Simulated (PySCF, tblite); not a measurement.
# C₆H₁₅BGe: geometry, infrared bands and NMR shifts

Wanted: the infrared bands and NMR shifts of C₆H₁₅BGe (`CB(C)[C@H]1CC[CH2][GeH2]1`), by calculation.

The runs use tblite 0.8.0 and PySCF 2.14.0, with density-fitted response routines of our own; the level of theory stands in each step. All values are computed, except where a source is named. Atoms are numbered from 0 throughout.

## (1) The starting structure

23 atoms, charge 0, multiplicity 1; geometry from: force field or distance geometry start.

Bonds of the start (Å): C0–B1 1.58, B1–C2 1.57, B1–C3 1.56, C3–C4 1.54, C4–C5 1.50, C5–C6 1.51, C6–Ge7 1.95, Ge7–C3 1.96, C0–H8 1.11, C0–H9 1.12, C0–H10 1.12, C2–H11 1.12, C2–H12 1.12, C2–H13 1.12, C3–H14 1.10, C4–H15 1.11, C4–H16 1.09, C5–H17 1.10, C5–H18 1.11, C6–H19 1.10, C6–H20 1.09, Ge7–H21 1.52, Ge7–H22 1.53.

## (2) Geometry optimisation with GFN2-xTB

The job: settings as JSON, then the geometry in Å.

```
{"job": {"kind": "relax", "xc": "GFN2-xTB", "basis": "xTB"}, "charge": 0, "multiplicity": 1}
C     -1.885400    -1.468200     0.075600
B     -1.513300     0.029000    -0.286500
C     -2.689200     1.045800    -0.483800
C     -0.083300     0.562100     0.041900
C      0.660600    -0.273100     1.105800
C      2.052800     0.286800     1.135800
C      2.721800     0.039000    -0.192500
Ge     1.190600     0.158900    -1.388300
H     -1.093500    -2.166200    -0.272200
H     -1.938700    -1.517400     1.195800
H     -2.880500    -1.673300    -0.387700
H     -3.453500     0.820600     0.308100
H     -3.156600     0.912000    -1.488000
H     -2.264000     2.073800    -0.366900
H     -0.014100     1.632300     0.291500
H      0.745100    -1.309300     0.703200
H      0.137400    -0.234900     2.059200
H      2.000300     1.365300     1.362500
H      2.661900    -0.204900     1.920400
H      3.397600     0.874400    -0.434500
H      3.202000    -0.941500    -0.270000
H      1.291400     1.258800    -2.427600
H      0.905800    -1.243000    -1.918700
```

On the command line:

```
> OMP_NUM_THREADS=1 python probes_run.py task.json out
```

One launch serves the whole session: the jobs run in the order shown.

Output:

```text
step      E/eV     max force
  0    -642.31912    1.878
  1    -642.51198    0.832
  2    -642.66664    0.636
  3    -642.72359    0.549
  4    -642.76934    0.407
  5    -642.80446    0.541
  6    -642.84547    0.492
  7    -642.87577    0.331
  8    -642.89635    0.254
  9    -642.90941    0.216
 10    -642.92003    0.228
 11    -642.92830    0.210
 12    -642.93489    0.205
 13    -642.94012    0.132
 14    -642.94431    0.126
 15    -642.94798    0.152
 16    -642.95155    0.159
 17    -642.95525    0.136
 18    -642.95921    0.122
 19    -642.96313    0.163
 20    -642.96678    0.133
 21    -642.97043    0.146
 22    -642.97424    0.148
 23    -642.97788    0.159
 24    -642.98095    0.144
 25    -642.98323    0.109
 26    -642.98495    0.096
 27    -642.98667    0.161
 28    -642.98855    0.163
 29    -642.99039    0.106
 30    -642.99202    0.091
 31    -642.99368    0.138
 32    -642.99581    0.209
 33    -642.99852    0.213
 34    -643.00124    0.129
 35    -643.00331    0.106
 36    -643.00467    0.090
 37    -643.00568    0.119
 38    -643.00662    0.103
 39    -643.00749    0.065
 40    -643.00836    0.077
 41    -643.00948    0.079
 42    -643.01109    0.114
 43    -643.01308    0.113
 44    -643.01508    0.104
 45    -643.01690    0.111
 46    -643.01883    0.100
 47    -643.02115    0.139
 48    -643.02350    0.120
 49    -643.02533    0.091
 50    -643.02662    0.078
 51    -643.02770    0.080
 52    -643.02884    0.093
 53    -643.02990    0.080
 54    -643.03070    0.079
 55    -643.03131    0.055
 56    -643.03187    0.069
 57    -643.03242    0.061
 58    -643.03293    0.063
 59    -643.03342    0.052
 60    -643.03391    0.055
 61    -643.03437    0.057
 62    -643.03475    0.045
 63    -643.03506    0.039
 64    -643.03536    0.036
 65    -643.03573    0.036
 66    -643.03606    0.042
 67    -643.03637    0.042
 68    -643.03667    0.039
 69    -643.03702    0.044
 70    -643.03746    0.051
 71    -643.03799    0.057
 72    -643.03851    0.052
 73    -643.03899    0.049
 74    -643.03943    0.049
 75    -643.03986    0.054
 76    -643.04027    0.054
 77    -643.04067    0.048
 78    -643.04108    0.048
 79    -643.04150    0.044
 80    -643.04186    0.042
 81    -643.04210    0.027
 82    -643.04228    0.026
 83    -643.04248    0.033
 84    -643.04274    0.043
 85    -643.04299    0.040
 86    -643.04317    0.026
 87    -643.04329    0.023
 88    -643.04341    0.021
 89    -643.04353    0.024
 90    -643.04363    0.016
 91    -643.04368    0.016
 92    -643.04372    0.013
 93    -643.04378    0.018
 94    -643.04385    0.021
 95    -643.04391    0.017
 96    -643.04394    0.012
 97    -643.04397    0.012
 98    -643.04401    0.013
 99    -643.04406    0.016
100    -643.04410    0.013
101    -643.04413    0.011
102    -643.04416    0.013
103    -643.04421    0.015
104    -643.04426    0.011
105    -643.04428    0.010
106    -643.04430    0.009
```

Step by step: (not every step is listed)

```
step  energy from step 0 (eV)  largest force (eV/Å)
   0                   0.0000                1.8780
   1                  -0.1929                0.8319
   2                  -0.3475                0.6356
   3                  -0.4045                0.5493
   4                  -0.4502                0.4069
   5                  -0.4853                0.5408
   6                  -0.5263                0.4920
   7                  -0.5566                0.3306
   8                  -0.5772                0.2539
  17                  -0.6361                0.1363
  26                  -0.6658                0.0962
  35                  -0.6842                0.1059
  44                  -0.6960                0.1041
  53                  -0.7108                0.0803
  62                  -0.7156                0.0446
  71                  -0.7189                0.0574
  80                  -0.7227                0.0416
  89                  -0.7244                0.0236
  98                  -0.7249                0.0135
 101                  -0.7250                0.0110
 102                  -0.7250                0.0125
 103                  -0.7251                0.0150
 104                  -0.7251                0.0114
 105                  -0.7252                0.0102
 106                  -0.7252                0.0094
```

Distances of close pairs at the start and the end, largest changes first:

```
  bond  before (Å)  after (Å)  change (Å)
C3–Ge7       1.957      2.013      +0.056
C6–Ge7       1.947      1.990      +0.044
C2–H11       1.123      1.090      -0.033
 C0–H9       1.123      1.090      -0.033
C2–H13       1.119      1.089      -0.030
C0–H10       1.117      1.087      -0.029
 C4–C5       1.501      1.528      +0.028
C2–H12       1.116      1.089      -0.026
```

The end geometry stands in the next job.

## (3) Vibrational analysis with GFN2-xTB

The job: settings as JSON, then the geometry in Å.

```
{"job": {"kind": "ir", "xc": "GFN2-xTB", "basis": "xTB"}, "charge": 0, "multiplicity": 1}
C     -1.865555    -1.539257     0.125502
B     -1.536073    -0.006397    -0.069001
C     -2.614470     0.951607    -0.711107
C     -0.131313     0.553191     0.293578
C      0.732621    -0.163194     1.335077
C      2.195238     0.242120     1.154505
C      2.617173    -0.073950    -0.279251
Ge     1.017197     0.422339    -1.354282
H     -1.080628    -2.163060    -0.304257
H     -1.912609    -1.797050     1.183341
H     -2.808737    -1.842495    -0.322567
H     -3.477398     1.047826    -0.052168
H     -2.998779     0.543901    -1.645269
H     -2.244659     1.955593    -0.913547
H     -0.154128     1.622296     0.531789
H      0.649518    -1.244046     1.206924
H      0.389294     0.082633     2.342397
H      2.290952     1.316118     1.335165
H      2.833545    -0.274814     1.874607
H      3.527114     0.454655    -0.556029
H      2.809218    -1.142492    -0.385594
H      1.132171     1.709750    -2.139530
H      0.625556    -0.628291    -2.367268
```

Output:

```text
mode    cm-1     km/mol
  1      48.3      0.94
  2      50.6      0.52
  3      70.4      0.16
  4      94.6      0.35
  5     116.3      1.37
  6     179.6      0.05
  7     249.3      1.70
  8     264.7      1.69
  9     333.2      6.60
 10     360.5      2.94
 11     380.1     11.15
 12     427.8     20.64
 13     472.4     24.63
 14     505.4      3.98
 15     559.7     12.26
 16     587.1     42.74
 17     622.8    236.52
 18     730.0      0.53
 19     734.2      5.48
 20     770.1     50.02
 21     843.7    166.55
 22     863.2      0.73
 23     874.4     78.07
 24     876.4    116.82
 25     905.1     19.80
 26     933.8      5.55
 27     970.1      7.21
 28    1020.6     19.48
 29    1031.7    100.52
 30    1074.3     10.95
 31    1093.2      7.03
 32    1138.4     16.71
 33    1165.4    137.95
 34    1197.6    166.03
 35    1221.1     31.79
 36    1246.3      5.05
 37    1284.8     22.84
 38    1328.1     10.50
 39    1337.6     22.42
 40    1384.2     37.15
 41    1390.3     12.30
 42    1457.6      1.03
 43    1487.0      0.95
 44    1489.2      1.36
 45    1495.0      1.37
 46    1496.4      0.35
 47    1500.6      0.75
 48    1502.4      0.58
 49    1888.6    309.91
 50    1964.1    545.26
 51    2900.4     42.96
 52    2950.0     23.47
 53    2960.5     15.43
 54    2966.6     58.87
 55    2970.8     99.87
 56    2980.6     65.50
 57    2987.0     40.90
 58    2996.5     39.53
 59    2999.9     37.91
 60    3007.2     32.11
 61    3011.5     51.95
 62    3018.3     19.48
 63    3035.9     51.15
```

Which atoms move in the most intense modes:

```
cm⁻¹  km/mol                        atoms
 623   236.5  H22 50 %, H21 19 %, C6 10 %
 844   166.6           H21 45 %, H22 45 %
 876   116.8             B1 20 %, H8 17 %
1032   100.5                     H14 69 %
1165   137.9             B1 39 %, C3 10 %
1198   166.0            B1 52 %, H14 18 %
1889   309.9           H21 57 %, H22 42 %
1964   545.3           H22 57 %, H21 41 %
```

## (4) Nuclear shieldings: PBE0/pcSseg-1

Settings changed since step 3:

```diff
@@ -1,2 +1,2 @@
-{"job": {"kind": "ir", "xc": "GFN2-xTB", "basis": "xTB"}, "charge": 0, "multiplicity": 1}
+{"job": {"kind": "nmr", "xc": "PBE0", "basis": "pcSseg-1"}, "charge": 0, "multiplicity": 1}
 C     -1.865555    -1.539257     0.125502
```

With the program's defaults for keys left out, this is: GIAO PBE0/pcSseg-1 NMR shielding, non-relativistic, gas phase.

Output:

```text
coarse grid: 80760 points
cycle   1  E = -2338.5669988247  dE = -9.599e-03  |g| = 1.013e+00  |ddm| = 4.239e+00
cycle   2  E = -2338.5063657073  dE =  6.063e-02  |g| = 1.100e+00  |ddm| = 1.394e+00
cycle   3  E = -2338.6930532853  dE = -1.867e-01  |g| = 1.054e-01  |ddm| = 8.994e-01
cycle   4  E = -2338.6952075015  dE = -2.154e-03  |g| = 4.769e-02  |ddm| = 1.401e-01
cycle   5  E = -2338.6957840038  dE = -5.765e-04  |g| = 6.414e-03  |ddm| = 4.826e-02
cycle   6  E = -2338.6957940414  dE = -1.004e-05  |g| = 1.866e-03  |ddm| = 8.952e-03
cycle   7  E = -2338.6957949111  dE = -8.697e-07  |g| = 5.075e-04  |ddm| = 2.281e-03
final grid: 172080 points
cycle   8  E = -2338.6958119396  dE = -1.234e-07  |g| = 5.812e-04  |ddm| = 3.084e-03
cycle   9  E = -2338.6958119012  dE =  3.839e-08  |g| = 7.100e-04  |ddm| = 1.187e-03
cycle  10  E = -2338.6958120156  dE = -1.144e-07  |g| = 5.571e-05  |ddm| = 6.722e-04
cycle  11  E = -2338.6958120164  dE = -7.785e-10  |g| = 1.188e-05  |ddm| = 6.246e-05
converged SCF energy = -2338.6958120164

GIAO shielding tensors (ppm)
atom      isotropic    diamagn.    paramagn.     s11        s22        s33       span
  0 C      177.491     252.821     -75.329    162.252    183.983    186.240     23.988
  1 B       18.359     186.576    -168.217    -41.282    -24.571    120.929    162.211
  2 C      170.958     252.454     -81.496    154.988    170.075    187.810     32.822
  3 C      141.963     255.002    -113.040    108.411    149.114    168.362     59.951
  4 C      150.533     247.599     -97.066    128.455    156.136    167.007     38.552
  5 C      152.029     249.509     -97.480    130.978    154.538    170.573     39.595
  6 C      172.788     252.025     -79.236    155.833    169.936    192.597     36.764
  7 Ge    1443.627    2756.862   -1313.235   1289.990   1446.002   1594.888    304.898
  8 H       30.926      32.621      -1.695     26.095     32.144     34.539      8.444
  9 H       31.133      30.955       0.177     25.833     30.676     36.888     11.055
 10 H       30.879      30.220       0.659     26.797     29.189     36.652      9.855
 11 H       30.823      29.121       1.702     27.064     28.495     36.911      9.847
 12 H       30.889      30.136       0.752     28.018     28.564     36.084      8.066
 13 H       30.882      32.184      -1.301     26.565     31.509     34.573      8.009
 14 H       29.681      34.574      -4.894     24.895     28.310     35.836     10.941
 15 H       30.324      33.581      -3.257     24.962     29.808     36.202     11.239
 16 H       29.665      31.776      -2.110     23.937     27.908     37.152     13.215
 17 H       30.513      31.560      -1.048     26.064     27.713     37.762     11.698
 18 H       29.467      29.512      -0.045     23.755     27.060     37.586     13.831
 19 H       30.363      29.703       0.659     24.888     27.148     39.051     14.163
 20 H       30.837      30.988      -0.151     25.600     27.685     39.225     13.625
 21 H       27.394      30.550      -3.157     20.422     22.008     39.751     19.329
 22 H       27.834      30.719      -2.885     21.271     23.105     39.126     17.854
```

Run time: 57 s. Hardware: 1 thread of Arm Neoverse V1, shared host; peak memory 1.1 GiB.

The references, computed at this level on geometries of the same kind, shield at (ppm): 1H TMS 31.72, 13C TMS 186.9, 11B BF3·OEt2 100.1, 73Ge GeMe4 1331. Their shielding less the atom's gives the shift. The references are single molecules in the gas phase. Atoms listed in one row are averaged.

```
                     atoms                                                  environment  σ (ppm)  δ (ppm)
                        C3                                    sp3 CH bonded to B and Ge    142.0     45.0
                        C4                                            sp3 CH2 in a ring    150.5     36.4
                        C5                                            sp3 CH2 in a ring    152.0     34.9
                        C6                                         sp3 CH2 bonded to Ge    172.8     14.1
                    C0, C2                                    methyl carbon bonded to B    174.2     12.7
                       H21  hydrogen on a germanium bonded to 2 C, in a 5-membered ring    27.39     4.32
                       H22  hydrogen on a germanium bonded to 2 C, in a 5-membered ring    27.83     3.88
                       H18                             hydrogen on an sp3 CH2 in a ring    29.47     2.25
                       H16                             hydrogen on an sp3 CH2 in a ring    29.67     2.05
                       H14                     hydrogen on an sp3 CH bonded to B and Ge    29.68     2.04
                       H15                             hydrogen on an sp3 CH2 in a ring    30.32     1.39
                       H19                          hydrogen on an sp3 CH2 bonded to Ge    30.36     1.35
                       H17                             hydrogen on an sp3 CH2 in a ring    30.51     1.20
                       H20                          hydrogen on an sp3 CH2 bonded to Ge    30.84     0.88
H8, H9, H10, H11, H12, H13                      hydrogen on a methyl carbon bonded to B    30.92     0.79
                        B1                                          boron bonded to 3 C     18.4     81.7
                       Ge7           germanium bonded to 2 C, 2 H, in a 5-membered ring     1444     -113
```

The run also stored atomic charges by several schemes (e):

```
 atoms  Mulliken    IAO  Hirshfeld  ESP fit
C0, C2     -0.50  -0.57      -0.20    -0.71
    B1      0.51   0.30       0.18     0.59
    C3     -0.70  -0.44      -0.16    -0.19
    C4     -0.15  -0.25      -0.07    -0.10
    C5     -0.20  -0.25      -0.07     0.05
    C6     -0.45  -0.49      -0.15    -0.32
   Ge7      0.37   0.61       0.35     0.33
```

Mayer bond orders: C0–B1 1.04, B1–C2 1.07, B1–C3 0.96, C3–C4 0.99, C4–C5 1.04, C5–C6 1.01, C6–Ge7 0.96, Ge7–C3 0.90.

Ring of atoms C3, C4, C5, C6, Ge7: NICS(0) -6.1, NICS(1) -4.3, NICS(1)zz -2.7 ppm (means of both faces).

## (5) Summary of results

```
                                                               quantity                                                           value
                              strongest single infrared mode (GFN2-xTB)                                           1964 cm⁻¹, 545 km/mol
                                           zero-point energy (GFN2-xTB)                                                  119.8 kcal/mol
13C shifts against TMS (PBE0/pcSseg-1, means over atoms taken as alike)                                45.0, 36.4, 34.9, 14.1, 12.7 ppm
 1H shifts against TMS (PBE0/pcSseg-1, means over atoms taken as alike)  4.32, 3.88, 2.25, 2.05, 2.04, 1.39, 1.35, 1.20, 0.88, 0.79 ppm
                            11B shifts against BF3·OEt2 (PBE0/pcSseg-1)                                                        81.7 ppm
                              73Ge shifts against GeMe4 (PBE0/pcSseg-1)                                                        -113 ppm
```

**Reading.** Over 106 steps the energy fell by 0.725 eV; of the close pairs, C3–Ge7 changed most, 1.957 to 2.013 Å. No mode is imaginary among the 63: a minimum at this level. The strongest single mode, at 1964 cm⁻¹, moves mainly H22 and H21. Unscaled tight-binding wavenumbers are off by several per cent, some by more. Its intensities can rank the bands wrongly. At PBE0/pcSseg-1: The largest span, 305 ppm, is at Ge7, where the paramagnetic term is -1313 ppm. Spin-orbit coupling is left out, which matters for shieldings and couplings at and beside the heavy atoms.
